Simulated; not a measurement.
# ZrRu: the cost of one run

Method: DFT PBE, scalar-relativistic, plane waves, PAW.

5 further runs of the same task are left out: 1 that didn't finish, 4 set aside as unsound or not needed.

### Step 1. Starting point

It takes space group Pm-3m (No. 221, cubic). Conventional cell: a = 3.261 Å, b = 3.261 Å, c = 3.261 Å, α = 90.00°, β = 90.00°, γ = 90.00°. Around Hf (site symmetry m-3m) lie 8 Os at 2.82 Å. Os (site symmetry m-3m) is surrounded by 8 Hf at 2.82 Å.

As a file:

```
CELL_PARAMETERS angstrom
3.26064 0.00000 0.00000
0.00000 3.26064 0.00000
0.00000 0.00000 3.26064
ATOMIC_POSITIONS crystal
Hf 0.00000 0.00000 0.00000
Os 0.50000 0.50000 0.50000
```

It is the result of an earlier relaxation at this level (volume 17.33 Å³/atom; gap on the mesh: none (metal)).

### Step 2. The substitution Hf → Zr, Os → Ru

ZrRu starts from the relaxed positions of HfOs, with all lengths scaled by 1.004, a guess from tabulated radii.

### Step 3. Quick check of gap, pressure and forces (ZrRu)

input.yaml reads:

```yaml
crystal:
  lattice:
    - [3.2747688587, 0.0, 0.0]
    - [0.0, 3.2747688587, 0.0]
    - [0.0, 0.0, 3.2747688587]
  atoms:
    - { symbol: Zr, position: [0.0, 0.0, 0.0] }
    - { symbol: Ru, position: [0.5, 0.5, 0.5] }
basis:
  ecutwfc: 420
kpoints:
  mp_grid: { grid: [6, 6, 6] }
hamiltonian:
  xc: pbe
scf:
  occupations: { method: gaussian, width: 0.1 }
output:
  forces: true
  stress: true
  eigenvalues: true
```

On the command line:

```console
$ dft run input.yaml --threads 1 --pin off --max-ram 1331MiB --backend cpu --events-out ev --progress --plain --runs-dir out
```

**Question.** How long does this run take on 1 thread of an Arm CPU, shared host, and how much memory does it need?

About 1.1 s, with a peak of 0.28 GiB.
